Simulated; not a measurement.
# LaYbS3 (element-swapped structure): how the settings move a single-point run

Aim: see which settings change the result for LaYbS3 (element-swapped structure), by how much, and at what cost.

Computed with an electronic-structure code (reference: DFT r2SCAN, plane waves, PAW, scalar-relativistic, no spin polarisation, unless a step's input says otherwise).

**1. The starting structure**

Symmetry: Cmcm, No. 63, orthorhombic system. Conventional cell: a = 3.934 Å, b = 12.683 Å, c = 9.620 Å, α = 90.00°, β = 90.00°, γ = 90.00°. La (site symmetry m2m) is surrounded by 8 S at 2.87 to 3.27 Å. Around S (site symmetry m2m) lie 2 Yb at 2.63 Å and 2 La at 2.87 Å. Yb (site symmetry 2/m) has 6 S at 2.63 to 2.74 Å as nearest neighbours. S (site symmetry m) is surrounded by 2 Yb at 2.74 Å and 3 La at 3.02 to 3.27 Å.

Coordinates:

```
CELL_PARAMETERS angstrom
3.93405 0.00000 0.00000
1.96702 -6.34139 0.00000
0.00000 0.00000 -9.62009
ATOMIC_POSITIONS crystal
La 0.74759 0.50482 0.75000
La 0.25241 0.49518 0.25000
S 0.08310 0.83380 0.75000
S 0.91690 0.16620 0.25000
Yb 0.00000 0.00000 0.00000
Yb 0.00000 0.00000 0.50000
S 0.35719 0.28562 0.93930
S 0.64281 0.71438 0.43930
S 0.64281 0.71438 0.06070
S 0.35719 0.28562 0.56070
```

**2. Reference**

File input.yaml:

```yaml
crystal:
  lattice:
    - [3.934046, 0.0, 0.0]
    - [1.967023, -6.341392, 0.0]
    - [0.0, 0.0, -9.620086]
  atoms:
    - { symbol: La, position: [0.74759, 0.50482, 0.75] }
    - { symbol: La, position: [0.25241, 0.49518, 0.25] }
    - { symbol: S, position: [0.0831, 0.8338, 0.75] }
    - { symbol: S, position: [0.9169, 0.1662, 0.25] }
    - { symbol: Yb, position: [0.0, 0.0, 0.0] }
    - { symbol: Yb, position: [0.0, 0.0, 0.5] }
    - { symbol: S, position: [0.35719, 0.28562, 0.9393] }
    - { symbol: S, position: [0.64281, 0.71438, 0.4393] }
    - { symbol: S, position: [0.64281, 0.71438, 0.0607] }
    - { symbol: S, position: [0.35719, 0.28562, 0.5607] }
  symmetry: { tolerance: 0.0003 }
kpoints:
  mp_grid: { grid: [5, 5, 2], shift: [0, 0, 0] }
magnetization:
  spin_polarized: false
scf:
  occupations: { method: fermi_dirac }
hamiltonian:
  pseudopotentials: { kind: paw }
  xc: r2scan
basis:
  ecutwfc: 500
output:
  forces: true
  stress: true
  eigenvalues: true
```

Started as:

```sh
> dft run input.yaml --threads 1 --pin off --max-ram 2560MiB --backend cpu --events-out ev --progress --plain --runs-dir out
```

**3. Variant: chi_scale 0.3**

Edit input.yaml of step 2 so:

```diff
@@ -23,2 +23,3 @@
   occupations: { method: fermi_dirac }
+  initial_density: { chi_scale: 0.3 }
 hamiltonian:
```

**4. Changing settings: spin_polarized true, dispersion d4**

Edit input.yaml of step 2 so:

```diff
@@ -20,3 +20,3 @@
 magnetization:
-  spin_polarized: false
+  spin_polarized: true
 scf:
@@ -26,2 +26,3 @@
   xc: r2scan
+  dispersion: d4
 basis:
```

**5. Changed: lower_state_search off**

Edit input.yaml of step 2 so:

```diff
@@ -23,2 +23,3 @@
   occupations: { method: fermi_dirac }
+  lower_state_search: "off"
 hamiltonian:
```

**6. The same system, input altered**

Edit input.yaml of step 2 so:

```diff
@@ -20,5 +20,7 @@
 magnetization:
-  spin_polarized: false
+  spin_polarized: true
+  initial_magnetization: 40
 scf:
   occupations: { method: fermi_dirac }
+  max_iter: 75
 hamiltonian:
```

(Steps that only read results are left out.)

Q: Predict the outcome of this session. Wanted: for each run, ending; energy change; pressure; gap; abs. moment; force.

The runs gave:

| run | ending | energy change | pressure (GPa) | gap (eV) | abs. moment (μB) | force (eV/Å) | cycles | time |
| --- | --- | --- | --- | --- | --- | --- | --- | --- |
| reference | converged | 0 | 0.0 | 0.00 | 0.00 | 0.13 | 16 | 19 s |
| 1: chi_scale 0.3 | converged | 0.0 meV/atom | 0.0 | 0.00 | 0.00 | 0.13 | 24 | 36 s |
| 2: spin_polarized true, dispersion d4 | converged | -150.6 meV/atom (offset of the dispersion model) | -0.9 | - | 1.70 | 0.14 | 43 | 79 s |
| 3: lower_state_search off | converged | 0.0 meV/atom | 0.0 | 0.00 | 0.00 | 0.13 | 16 | 20 s |
| 4: spin_polarized true, initial_magnetization 40 | converged | -32.7 meV/atom | -0.2 | - | 1.70 | 0.13 | 51 | 3.5 min |

Residual by cycle in the longest SCF loop of each run; runs are numbered as in the table. The quantity is the density residual dr2, in eV.

| cycle | reference | run 1 | run 2 | run 3 | run 4 |
| --- | --- | --- | --- | --- | --- |
| 1 | 0.829 | 9.3e3 | 6.9e3 | 0.829 | 923 |
| 6 | 0.332 | 47.5 | 42.5 | 0.332 | 0.536 |
| 10 | 2.0e-5 | 56.7 | 5.22 | 2.0e-5 | 0.00437 |
| 15 | 1.9e-7 | 0.0203 | 2.68 | 1.9e-7 | 2.7e-5 |
| 19 | - | 1.4e-4 | 0.043 | - | 7.1e-4 |
| 24 | - | 4.0e-8 | 0.0249 | - | 0.0492 |
| 28 | - | - | 0.0125 | - | 3.0e-6 |
| 33 | - | - | 0.00124 | - | 3.1e-6 |
| 37 | - | - | 6.9e-4 | - | 1.1e-6 |
| 42 | - | - | 2.4e-6 | - | 2.3e-7 |
| 46 | - | - | - | - | 2.4e-7 |
| 51 | - | - | - | - | 2.2e-8 |

What this shows: Of the converged runs whose energies compare with the reference's, «spin_polarized true, initial_magnetization 40» moves the energy most (-32.7 meV/atom). Of the variants the dearest is «spin_polarized true, initial_magnetization 40» (3.5 min), the cheapest «lower_state_search off» (20 s), on a shared host.

The reference has limits of its own: it has no spin polarisation, so a magnetic state may lie lower; its f shells have neither a U nor exact exchange and are poorly placed; its mesh is coarse for a cell with so small a gap or none; the structure is made up and not relaxed.

Cost: 5 timed runs behind this (inputs of 10 atoms) needed 19 s to 3.5 min of wall time each (median 36 s), on one thread of AMD EPYC 9R45 (Zen 5). The machines were shared, and the program was a development build.
